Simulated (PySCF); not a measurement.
# HI: changing the method

Starting from one script, swap the method and compare what comes out for HI.

Computed with PySCF 2.14.0. Level: method and basis as typed in the scripts.

3 further runs of the same task are left out: 1 for a known fault of the program, 2 that didn't finish.

### Step 1. Where the work starts

HI: 2 atoms, charge 0, spin multiplicity 1.

Bond lengths: H1–I2 1.712 Å.

### Step 2. The run that the others are compared with

The input, input.py:

```python
from pyscf import gto, scf

mol = gto.M(
    atom='H 0 0 0; I 0 0 1.712',
    basis='jorge-dzp-dkh',
    charge=0,
    spin=0,
    verbose=4,
)
mf = scf.UHF(mol)
mf = mf.sfx2c1e()
mf.kernel()
mf.analyze()
print('orbital energies (hartree):', [e[max(0, n-3):n+3].round(4) for e, n in zip(mf.mo_energy, mol.nelec)])
```

Started as:

```
$ python input.py
```

The log of this run is left out.

It gives: E(SCF) = -7107.689378 Eh, 11 cycles, μ = 0.81 D.

The bond length is a typed value, not an optimised one.

### Step 3. MP2

Run 1 changes step after the SCF: analyze → mp2; frozen orbitals: none → 18.

The input, input.py:

```python
from pyscf import gto, scf, mp

mol = gto.M(
    atom='H 0 0 0; I 0 0 1.712',
    basis='jorge-dzp-dkh',
    charge=0,
    spin=0,
    verbose=4,
)
mf = scf.UHF(mol)
mf = mf.sfx2c1e()
mf.kernel()
mp.MP2(mf, frozen=18).kernel()
mf.dip_moment()
print('orbital energies (hartree):', [e[max(0, n-3):n+3].round(4) for e, n in zip(mf.mo_energy, mol.nelec)])
```

Started as:

```
$ python input.py
```

The log of the run:

```text
PySCF version 2.14.0

[INPUT] verbose = 4
[INPUT] num. atoms = 2
[INPUT] num. electrons = 54
[INPUT] charge = 0
[INPUT] spin (= nelec alpha-beta = 2S) = 0
[INPUT] symmetry False subgroup None
[INPUT] Mole.unit = angstrom
[INPUT] Symbol           X                Y                Z      unit          X                Y                Z       unit  Magmom
[INPUT]  1 H      0.000000000000   0.000000000000   0.000000000000 AA    0.000000000000   0.000000000000   0.000000000000 Bohr   0.0
[INPUT]  2 I      0.000000000000   0.000000000000   1.712000000000 AA    0.000000000000   0.000000000000   3.235211125255 Bohr   0.0

nuclear repulsion = 16.3822384221729
number of shells = 21
number of NR pGTOs = 118
number of NR cGTOs = 53
basis = jorge-dzp-dkh
ecp = {}

******** <class 'pyscf.x2c.sfx2c1e.sfX2C1eUHF'> ********
method = sfX2C1eUHF
initial guess = minao
damping factor = 0
level_shift factor = 0
DIIS = <class 'pyscf.scf.diis.CDIIS'>
diis_start_cycle = 1
diis_space = 8
diis_damp = 0
SCF conv_tol = 1e-09
SCF conv_tol_grad = None
SCF max_cycles = 50
direct_scf = True
direct_scf_tol = 1e-13
number electrons alpha = 27  beta = 27

******** <class 'pyscf.x2c.sfx2c1e.SpinFreeX2CHelper'> ********
approx = 1e
xuncontract = 1
Set gradient conv threshold to 3.16228e-05
init E= -7106.15164673737
[... the frontier-level lines of each cycle are left out ...]
cycle= 1 E= -7107.62733437845  delta_E= -1.48  |g|= 0.37  |ddm|=  1.6
cycle= 2 E= -7107.685479276  delta_E= -0.0581  |g|= 0.138  |ddm|= 0.903
cycle= 3 E= -7107.68919404078  delta_E= -0.00371  |g|= 0.0228  |ddm|= 0.163
cycle= 4 E= -7107.68934971501  delta_E= -0.000156  |g|= 0.00593  |ddm|= 0.0285
cycle= 5 E= -7107.68937646753  delta_E= -2.68e-05  |g|= 0.00118  |ddm|= 0.0158
cycle= 6 E= -7107.68937787493  delta_E= -1.41e-06  |g|= 0.000269  |ddm|= 0.00363
cycle= 7 E= -7107.68937805322  delta_E= -1.78e-07  |g|= 0.00018  |ddm|= 0.000939
cycle= 8 E= -7107.68937820059  delta_E= -1.47e-07  |g|= 0.000115  |ddm|= 0.000978
cycle= 9 E= -7107.68937830552  delta_E= -1.05e-07  |g|= 1.79e-05  |ddm|= 0.00157
cycle= 10 E= -7107.68937830748  delta_E= -1.96e-09  |g|= 2.93e-06  |ddm|= 0.000229
cycle= 11 E= -7107.6893783075  delta_E= -1.64e-11  |g|= 5.99e-07  |ddm|= 2.03e-05
Extra cycle  E= -7107.6893783075  delta_E= -1.82e-12  |g|= 2.71e-07  |ddm|= 1.56e-06
converged SCF energy = -7107.6893783075  <S^2> = 3.1334935e-12  2S+1 = 1

******** <class 'pyscf.mp.ump2.UMP2'> ********
nocc = (np.int64(9), np.int64(9)), nmo = (35, 35)
frozen orbitals 18
E(UMP2) = -7108.09608525226  E_corr = -0.406706944755677
E(SCS-UMP2) = -7108.0453672246  E_corr = -0.355988917098648
E_corr(same-spin) = -0.152376249932498
E_corr(oppo-spin) = -0.25433069482318
Dipole moment(X, Y, Z, Debye): -0.00000, -0.00000, -0.81380
orbital energies (hartree): [array([-0.5156, -0.3807, -0.3807,  0.0698,  0.2955,  0.3148]), array([-0.5156, -0.3807, -0.3807,  0.0698,  0.2955,  0.3148])]
```

Run time: 1.8 s. Hardware: 1 thread, shared host.

This run: E(SCF) = -7107.689378 Eh (no change), 11 cycles, E(MP2) − E(SCF) = -0.40671 Eh, μ = 0.81 D (of the SCF density).

### Step 4. CASCI (ROHF)

Run 2 changes step after the SCF: analyze → casci; SCF type: UHF → ROHF; active space: none → 8 electrons in 6 orbitals.

The input, input.py:

```python
from pyscf import gto, scf, mcscf

mol = gto.M(
    atom='H 0 0 0; I 0 0 1.712',
    basis='jorge-dzp-dkh',
    charge=0,
    spin=0,
    verbose=4,
)
mf = scf.ROHF(mol)
mf = mf.sfx2c1e()
mf.kernel()
mc = mcscf.CASCI(mf, 6, 8)
mc.kernel()
mc.analyze()
mf.dip_moment()
print('orbital energies (hartree):', mf.mo_energy[..., max(0, mol.nelec[1]-3):mol.nelec[0]+3].round(4))
```

Started as:

```
$ python input.py
```

The log of the run:

```text
[... 20 set-up lines left out, the same as in an earlier log ...]
******** <class 'pyscf.x2c.sfx2c1e.sfX2C1eROHF'> ********
method = sfX2C1eROHF
[... 12 set-up lines left out, the same as in an earlier log ...]
num. doubly occ = 27  num. singly occ = 0
[... 5 set-up lines left out, the same as in an earlier log ...]
init E= -7106.16351252945
  HOMO = -0.56389389059214  LUMO = -0.141306959905373  gap/eV = 11.49918
cycle= 1 E= -7107.62713579731  delta_E= -1.46  |g|= 0.523  |ddm|= 1.61
  HOMO = -0.326574110697313  LUMO = 0.06108406760799  gap/eV = 10.54872
cycle= 2 E= -7107.68540368287  delta_E= -0.0583  |g|= 0.197  |ddm|= 0.903
  HOMO = -0.372751477725991  LUMO = 0.0665961891200602  gap/eV = 11.95526
cycle= 3 E= -7107.68919474799  delta_E= -0.00379  |g|= 0.0327  |ddm|= 0.162
  HOMO = -0.379289769370543  LUMO = 0.0681294123111438  gap/eV = 12.17490
cycle= 4 E= -7107.68935110077  delta_E= -0.000156  |g|= 0.00833  |ddm|= 0.0283
  HOMO = -0.380883433206076  LUMO = 0.0697096855872612  gap/eV = 12.26126
cycle= 5 E= -7107.68937714037  delta_E= -2.6e-05  |g|= 0.0016  |ddm|= 0.0157
  HOMO = -0.380690630242013  LUMO = 0.0698218831940411  gap/eV = 12.25907
cycle= 6 E= -7107.68937827618  delta_E= -1.14e-06  |g|= 0.000195  |ddm|= 0.00347
  HOMO = -0.380687420028908  LUMO = 0.0698465835150528  gap/eV = 12.25965
cycle= 7 E= -7107.68937830658  delta_E= -3.04e-08  |g|= 3.43e-05  |ddm|= 0.000625
  HOMO = -0.380685190796319  LUMO = 0.0698494133464425  gap/eV = 12.25967
cycle= 8 E= -7107.6893783075  delta_E= -9.21e-10  |g|= 3.66e-06  |ddm|= 0.000107
  HOMO = -0.380686199106629  LUMO = 0.0698489260939437  gap/eV = 12.25969
Extra cycle  E= -7107.6893783075  delta_E= -2.73e-12  |g|= 1.05e-06  |ddm|= 9.69e-06
converged SCF energy = -7107.6893783075

******** <class 'pyscf.mcscf.casci.CASCI'> ********
CAS (4e+4e, 6o), ncore = 23, nvir = 24
natorb = False
canonicalization = True
sorting_mo_energy = False
******** <class 'pyscf.fci.direct_spin1.FCISolver'> ********
max. cycles = 200
conv_tol = 1e-08
davidson only = False
linear dependence = 1e-12
level shift = 0.001
max iter space = 12
nroots = 1
pspace_size = 400
spin = None
Density matrix diagonal elements [1.99891921e+00 1.97349307e+00 1.99944309e+00 1.99944309e+00
 2.71482620e-02 1.55327427e-03]
CASCI converged
CASCI E = -7107.70075967941  E(CI) = -14.0942584492068  S^2 = 0.0000000
Natural occ [1.99944309e+00 1.99944309e+00 1.99917884e+00 1.97340010e+00
 2.77694047e-02 7.65480226e-04]
Natural orbital (expansion on meta-Lowdin AOs) in CAS space
               #1        #2        #3        #4        #5
0 H 1s          -0.00000  -0.00000  -0.24397  -0.62507   0.68256
0 H 2s           0.00000   0.00000   0.03469   0.00386   0.39255
0 H 2px         -0.00344   0.00943  -0.00000   0.00000   0.00000
0 H 2py          0.00943   0.00344  -0.00000  -0.00000   0.00000
0 H 2pz         -0.00000  -0.00000  -0.01514  -0.03234  -0.02012
1 I 1s          -0.00000  -0.00000  -0.00000   0.00000  -0.00001
1 I 2s          -0.00000  -0.00000  -0.00003   0.00003  -0.00008
1 I 3s           0.00000   0.00000   0.00106  -0.00028   0.00056
1 I 4s           0.00000   0.00000   0.01880  -0.00348   0.00499
1 I 5s           0.00000   0.00000   0.96781  -0.16064   0.15746
1 I 6s           0.00000   0.00000   0.04078   0.00862  -0.00872
1 I 7s           0.00000   0.00000   0.01001   0.00329   0.00512
1 I 8s           0.00000  -0.00000   0.00416  -0.00035  -0.00933
1 I 2px         -0.00001   0.00003  -0.00000  -0.00000  -0.00000
1 I 2py          0.00003   0.00001  -0.00000  -0.00000  -0.00000
1 I 2pz         -0.00000   0.00000   0.00000   0.00003   0.00002
1 I 3px          0.00033  -0.00092   0.00000   0.00000   0.00000
1 I 3py         -0.00092  -0.00033   0.00000   0.00000   0.00000
1 I 3pz         -0.00000  -0.00000  -0.00005  -0.00088  -0.00064
1 I 4px         -0.00637   0.01745  -0.00000  -0.00000  -0.00000
1 I 4py          0.01745   0.00637  -0.00000  -0.00000  -0.00000
1 I 4pz          0.00000   0.00000   0.00009   0.01449   0.01118
1 I 5px          0.34249  -0.93833   0.00000   0.00000   0.00000
1 I 5py         -0.93833  -0.34249   0.00000   0.00000   0.00000
1 I 5pz         -0.00000  -0.00000  -0.00128  -0.75689  -0.59194
1 I 6px         -0.00949   0.02599  -0.00000   0.00000  -0.00000
1 I 6py          0.02599   0.00949  -0.00000   0.00000  -0.00000
1 I 6pz          0.00000   0.00000   0.00538   0.07746   0.01735
1 I 7px          0.01085  -0.02972   0.00000  -0.00000   0.00000
1 I 7py         -0.02972  -0.01085   0.00000  -0.00000   0.00000
1 I 7pz         -0.00000  -0.00000  -0.00320  -0.04052  -0.04679
1 I 3dxy         0.00000  -0.00000   0.00000  -0.00000   0.00000
1 I 3dyz         0.00002   0.00001  -0.00000   0.00000  -0.00000
1 I 3dz^2        0.00000   0.00000   0.00026   0.00085  -0.00123
1 I 3dxz        -0.00001   0.00002   0.00000  -0.00000  -0.00000
1 I 3dx2-y2     -0.00000   0.00000   0.00000  -0.00000   0.00000
1 I 4dxy        -0.00000   0.00000  -0.00000   0.00000  -0.00000
1 I 4dyz         0.00084   0.00031   0.00000   0.00000  -0.00000
1 I 4dz^2        0.00000   0.00000   0.01192   0.02054  -0.02426
1 I 4dxz        -0.00031   0.00084   0.00000   0.00000  -0.00000
1 I 4dx2-y2     -0.00000   0.00000   0.00000  -0.00000   0.00000
1 I 5dxy        -0.00000   0.00000  -0.00000  -0.00000  -0.00000
1 I 5dyz        -0.00346  -0.00126   0.00000  -0.00000   0.00000
1 I 5dz^2       -0.00000  -0.00000  -0.00784  -0.03321   0.03136
1 I 5dxz         0.00126  -0.00346  -0.00000  -0.00000  -0.00000
1 I 5dx2-y2      0.00000  -0.00000   0.00000   0.00000   0.00000
1 I 4f-3        -0.00000   0.00000  -0.00000   0.00000  -0.00000
1 I 4f-2        -0.00000  -0.00000   0.00000   0.00000   0.00000
1 I 4f-1         0.00054   0.00020  -0.00000  -0.00000  -0.00000
1 I 4f+0         0.00000   0.00000   0.00110   0.00760  -0.00562
1 I 4f+1        -0.00020   0.00054   0.00000   0.00000   0.00000
1 I 4f+2         0.00000  -0.00000  -0.00000  -0.00000  -0.00000
1 I 4f+3         0.00000  -0.00000   0.00000   0.00000   0.00000
               #6
0 H 1s           0.00290
0 H 2s          -0.11093
0 H 2px         -0.00000
0 H 2py         -0.00000
0 H 2pz          0.09674
1 I 1s          -0.00000
1 I 2s          -0.00003
1 I 3s           0.00026
1 I 4s           0.00259
1 I 5s           0.00785
1 I 6s           0.10639
1 I 7s           0.04865
1 I 8s          -0.01418
1 I 2px          0.00000
1 I 2py          0.00000
1 I 2pz         -0.00002
1 I 3px         -0.00000
1 I 3py         -0.00000
1 I 3pz          0.00057
1 I 4px          0.00000
1 I 4py          0.00000
1 I 4pz         -0.00823
1 I 5px          0.00000
1 I 5py          0.00000
1 I 5pz         -0.12153
1 I 6px          0.00000
1 I 6py          0.00000
1 I 6pz         -0.91710
1 I 7px         -0.00000
1 I 7py         -0.00000
1 I 7pz          0.32432
1 I 3dxy        -0.00000
1 I 3dyz         0.00000
1 I 3dz^2       -0.00066
1 I 3dxz        -0.00000
1 I 3dx2-y2     -0.00000
1 I 4dxy         0.00000
1 I 4dyz         0.00000
1 I 4dz^2       -0.01090
1 I 4dxz         0.00000
1 I 4dx2-y2     -0.00000
1 I 5dxy        -0.00000
1 I 5dyz        -0.00000
1 I 5dz^2        0.05571
1 I 5dxz        -0.00000
1 I 5dx2-y2     -0.00000
1 I 4f-3         0.00000
1 I 4f-2        -0.00000
1 I 4f-1         0.00000
1 I 4f+0        -0.00731
1 I 4f+1        -0.00000
1 I 4f+2         0.00000
1 I 4f+3        -0.00000
<mo_coeff-mcscf|mo_coeff-hf>  1      1        1.00000000
<mo_coeff-mcscf|mo_coeff-hf>  2      2        1.00000000
<mo_coeff-mcscf|mo_coeff-hf>  3      3        1.00000000
<mo_coeff-mcscf|mo_coeff-hf>  4      5        0.94163880
<mo_coeff-mcscf|mo_coeff-hf>  5      4        0.94163880
<mo_coeff-mcscf|mo_coeff-hf>  6      6        0.99999999
<mo_coeff-mcscf|mo_coeff-hf>  7      7        0.99999999
<mo_coeff-mcscf|mo_coeff-hf>  8      8        0.99686819
<mo_coeff-mcscf|mo_coeff-hf>  9      9        0.99686819
<mo_coeff-mcscf|mo_coeff-hf>  10     10       1.00000000
<mo_coeff-mcscf|mo_coeff-hf>  11     11       0.97144489
<mo_coeff-mcscf|mo_coeff-hf>  12     12       0.97144489
<mo_coeff-mcscf|mo_coeff-hf>  13     13       0.99851936
<mo_coeff-mcscf|mo_coeff-hf>  14     14       0.99851936
<mo_coeff-mcscf|mo_coeff-hf>  15     15       0.99999986
<mo_coeff-mcscf|mo_coeff-hf>  16     16       0.99999983
<mo_coeff-mcscf|mo_coeff-hf>  17     17       0.99995712
<mo_coeff-mcscf|mo_coeff-hf>  18     18       0.99995712
<mo_coeff-mcscf|mo_coeff-hf>  19     19       0.99999996
<mo_coeff-mcscf|mo_coeff-hf>  20     20       0.98221595
<mo_coeff-mcscf|mo_coeff-hf>  21     21       0.98221595
<mo_coeff-mcscf|mo_coeff-hf>  22     22       0.99981950
<mo_coeff-mcscf|mo_coeff-hf>  23     23       0.99981950
<mo_coeff-mcscf|mo_coeff-hf>  24     24       1.00000000
<mo_coeff-mcscf|mo_coeff-hf>  25     25       1.00000000
<mo_coeff-mcscf|mo_coeff-hf>  26     26       1.00000000
<mo_coeff-mcscf|mo_coeff-hf>  27     27       1.00000000
<mo_coeff-mcscf|mo_coeff-hf>  28     28       1.00000000
<mo_coeff-mcscf|mo_coeff-hf>  29     29       1.00000000
<mo_coeff-mcscf|mo_coeff-hf>  30     30       0.99999995
<mo_coeff-mcscf|mo_coeff-hf>  31     31       0.99999995
<mo_coeff-mcscf|mo_coeff-hf>  32     32       0.99999812
<mo_coeff-mcscf|mo_coeff-hf>  33     33       0.99999799
<mo_coeff-mcscf|mo_coeff-hf>  34     34       0.99999933
<mo_coeff-mcscf|mo_coeff-hf>  35     35       0.99999832
<mo_coeff-mcscf|mo_coeff-hf>  36     36       0.99999832
<mo_coeff-mcscf|mo_coeff-hf>  37     37       0.99996620
<mo_coeff-mcscf|mo_coeff-hf>  38     38       0.99996620
<mo_coeff-mcscf|mo_coeff-hf>  39     39       0.99999847
<mo_coeff-mcscf|mo_coeff-hf>  40     40       0.99999847
<mo_coeff-mcscf|mo_coeff-hf>  41     41       0.99999919
<mo_coeff-mcscf|mo_coeff-hf>  42     42       0.99858858
<mo_coeff-mcscf|mo_coeff-hf>  43     43       0.99858858
<mo_coeff-mcscf|mo_coeff-hf>  44     44       0.99984735
<mo_coeff-mcscf|mo_coeff-hf>  45     45       0.99984735
<mo_coeff-mcscf|mo_coeff-hf>  46     46       0.98438038
<mo_coeff-mcscf|mo_coeff-hf>  47     47       0.98438038
<mo_coeff-mcscf|mo_coeff-hf>  48     48       0.99999942
<mo_coeff-mcscf|mo_coeff-hf>  49     49       0.98994819
<mo_coeff-mcscf|mo_coeff-hf>  50     50       0.98994819
<mo_coeff-mcscf|mo_coeff-hf>  51     51       1.00000000
<mo_coeff-mcscf|mo_coeff-hf>  52     52       1.00000000
<mo_coeff-mcscf|mo_coeff-hf>  53     53       1.00000000
** Largest CI components **
  [alpha occ-orbitals] [beta occ-orbitals]            CI coefficient
  [0 1 2 3]            [0 1 2 3]                       0.992757581564
  [0 2 3 4]            [0 2 3 4]                      -0.110655684275
 ** Mulliken pop on meta-lowdin orthogonal AOs  **
 ** Mulliken pop  **
pop of  0 H 1s            0.90521
pop of  0 H 2s            0.00675
pop of  0 H 2px           0.00031
pop of  0 H 2py           0.00031
pop of  0 H 2pz           0.00376
pop of  1 I 1s            1.99999
pop of  1 I 2s            1.99999
pop of  1 I 3s            2.00000
pop of  1 I 4s            1.99951
pop of  1 I 5s            1.92492
pop of  1 I 6s            0.00421
pop of  1 I 7s            0.00028
pop of  1 I 8s            0.00011
pop of  1 I 2px           2.00000
pop of  1 I 2py           2.00000
pop of  1 I 2pz           2.00000
pop of  1 I 3px           1.99998
pop of  1 I 3py           1.99998
pop of  1 I 3pz           1.99998
pop of  1 I 4px           1.99942
pop of  1 I 4py           1.99942
pop of  1 I 4pz           1.99926
pop of  1 I 5px           1.99567
pop of  1 I 5py           1.99567
pop of  1 I 5pz           1.14092
pop of  1 I 6px           0.00201
pop of  1 I 6py           0.00201
pop of  1 I 6pz           0.01305
pop of  1 I 7px           0.00213
pop of  1 I 7py           0.00213
pop of  1 I 7pz           0.00357
pop of  1 I 3dxy          1.99997
pop of  1 I 3dyz          1.99997
pop of  1 I 3dz^2         1.99997
pop of  1 I 3dxz          1.99997
pop of  1 I 3dx2-y2       1.99997
pop of  1 I 4dxy          1.99890
pop of  1 I 4dyz          1.99875
pop of  1 I 4dz^2         1.99602
pop of  1 I 4dxz          1.99875
pop of  1 I 4dx2-y2       1.99890
pop of  1 I 5dxy          0.00112
pop of  1 I 5dyz          0.00119
pop of  1 I 5dz^2         0.00347
pop of  1 I 5dxz          0.00119
pop of  1 I 5dx2-y2       0.00112
pop of  1 I 4f-3          0.00000
pop of  1 I 4f-2          0.00001
pop of  1 I 4f-1          0.00001
pop of  1 I 4f+0          0.00014
pop of  1 I 4f+1          0.00001
pop of  1 I 4f+2          0.00001
pop of  1 I 4f+3          0.00000
 ** Mulliken atomic charges  **
charge of    0H =      0.08366
charge of    1I =     -0.08366
Mulliken spin population analysis on meta-Lowdin AOs:
 ** Mulliken pop on meta-lowdin orthogonal AOs  **
 ** Mulliken pop  **
pop of  0 H 1s           -0.00000
pop of  0 H 2s            0.00000
pop of  0 H 2px          -0.00000
pop of  0 H 2py           0.00000
pop of  0 H 2pz           0.00000
pop of  1 I 1s            0.00000
pop of  1 I 2s            0.00000
pop of  1 I 3s            0.00000
pop of  1 I 4s            0.00000
pop of  1 I 5s           -0.00000
pop of  1 I 6s           -0.00000
pop of  1 I 7s           -0.00000
pop of  1 I 8s           -0.00000
pop of  1 I 2px           0.00000
pop of  1 I 2py          -0.00000
pop of  1 I 2pz          -0.00000
pop of  1 I 3px          -0.00000
pop of  1 I 3py          -0.00000
pop of  1 I 3pz          -0.00000
pop of  1 I 4px          -0.00000
pop of  1 I 4py          -0.00000
pop of  1 I 4pz          -0.00000
pop of  1 I 5px          -0.00000
pop of  1 I 5py          -0.00000
pop of  1 I 5pz           0.00000
pop of  1 I 6px          -0.00000
pop of  1 I 6py           0.00000
pop of  1 I 6pz           0.00000
pop of  1 I 7px          -0.00000
pop of  1 I 7py           0.00000
pop of  1 I 7pz           0.00000
pop of  1 I 3dxy          0.00000
pop of  1 I 3dyz         -0.00000
pop of  1 I 3dz^2         0.00000
pop of  1 I 3dxz         -0.00000
pop of  1 I 3dx2-y2       0.00000
pop of  1 I 4dxy         -0.00000
pop of  1 I 4dyz          0.00000
pop of  1 I 4dz^2         0.00000
pop of  1 I 4dxz         -0.00000
pop of  1 I 4dx2-y2       0.00000
pop of  1 I 5dxy         -0.00000
pop of  1 I 5dyz          0.00000
pop of  1 I 5dz^2        -0.00000
pop of  1 I 5dxz         -0.00000
pop of  1 I 5dx2-y2       0.00000
pop of  1 I 4f-3          0.00000
pop of  1 I 4f-2         -0.00000
pop of  1 I 4f-1          0.00000
pop of  1 I 4f+0         -0.00000
pop of  1 I 4f+1         -0.00000
pop of  1 I 4f+2          0.00000
pop of  1 I 4f+3         -0.00000
 ** Mulliken atomic charges  **
charge of    0H =      1.00000
charge of    1I =     53.00000
spop of 0 H 1s         -0.00000
spop of 0 H 2s          0.00000
spop of 0 H 2px        -0.00000
spop of 0 H 2py         0.00000
spop of 0 H 2pz         0.00000
spop of 1 I 1s          0.00000
spop of 1 I 2s          0.00000
spop of 1 I 3s          0.00000
spop of 1 I 4s          0.00000
spop of 1 I 5s         -0.00000
spop of 1 I 6s         -0.00000
spop of 1 I 7s         -0.00000
spop of 1 I 8s         -0.00000
spop of 1 I 2px         0.00000
spop of 1 I 2py        -0.00000
spop of 1 I 2pz        -0.00000
spop of 1 I 3px        -0.00000
spop of 1 I 3py        -0.00000
spop of 1 I 3pz        -0.00000
spop of 1 I 4px        -0.00000
spop of 1 I 4py        -0.00000
spop of 1 I 4pz        -0.00000
spop of 1 I 5px        -0.00000
spop of 1 I 5py        -0.00000
spop of 1 I 5pz         0.00000
spop of 1 I 6px        -0.00000
spop of 1 I 6py         0.00000
spop of 1 I 6pz         0.00000
spop of 1 I 7px        -0.00000
spop of 1 I 7py         0.00000
spop of 1 I 7pz         0.00000
spop of 1 I 3dxy        0.00000
spop of 1 I 3dyz       -0.00000
spop of 1 I 3dz^2       0.00000
spop of 1 I 3dxz       -0.00000
spop of 1 I 3dx2-y2     0.00000
spop of 1 I 4dxy       -0.00000
spop of 1 I 4dyz        0.00000
spop of 1 I 4dz^2       0.00000
spop of 1 I 4dxz       -0.00000
spop of 1 I 4dx2-y2     0.00000
spop of 1 I 5dxy       -0.00000
spop of 1 I 5dyz        0.00000
spop of 1 I 5dz^2      -0.00000
spop of 1 I 5dxz       -0.00000
spop of 1 I 5dx2-y2     0.00000
spop of 1 I 4f-3        0.00000
spop of 1 I 4f-2       -0.00000
spop of 1 I 4f-1        0.00000
spop of 1 I 4f+0       -0.00000
spop of 1 I 4f+1       -0.00000
spop of 1 I 4f+2        0.00000
spop of 1 I 4f+3       -0.00000
Mulliken atomic spins:
spin of  0H =     -0.00000
spin of  1I =      0.00000
Dipole moment(X, Y, Z, Debye): -0.00000, -0.00000, -0.81381
orbital energies (hartree): [-0.5156 -0.3807 -0.3807  0.0698  0.2955  0.3148]
```

Run time: 1.7 s. Hardware: 1 thread, shared host.

Result: E(SCF) = -7107.689378 Eh (no change), 8 cycles, E(CAS) − E(SCF) = -0.01138 Eh, μ = 0.81 D (of the SCF density).

Natural occupations of the active orbitals: 2.00, 2.00, 2.00, 1.97, 0.03, 0.00. All lie within 0.1 of a whole number.

(Part 1 of 3 ends here.)
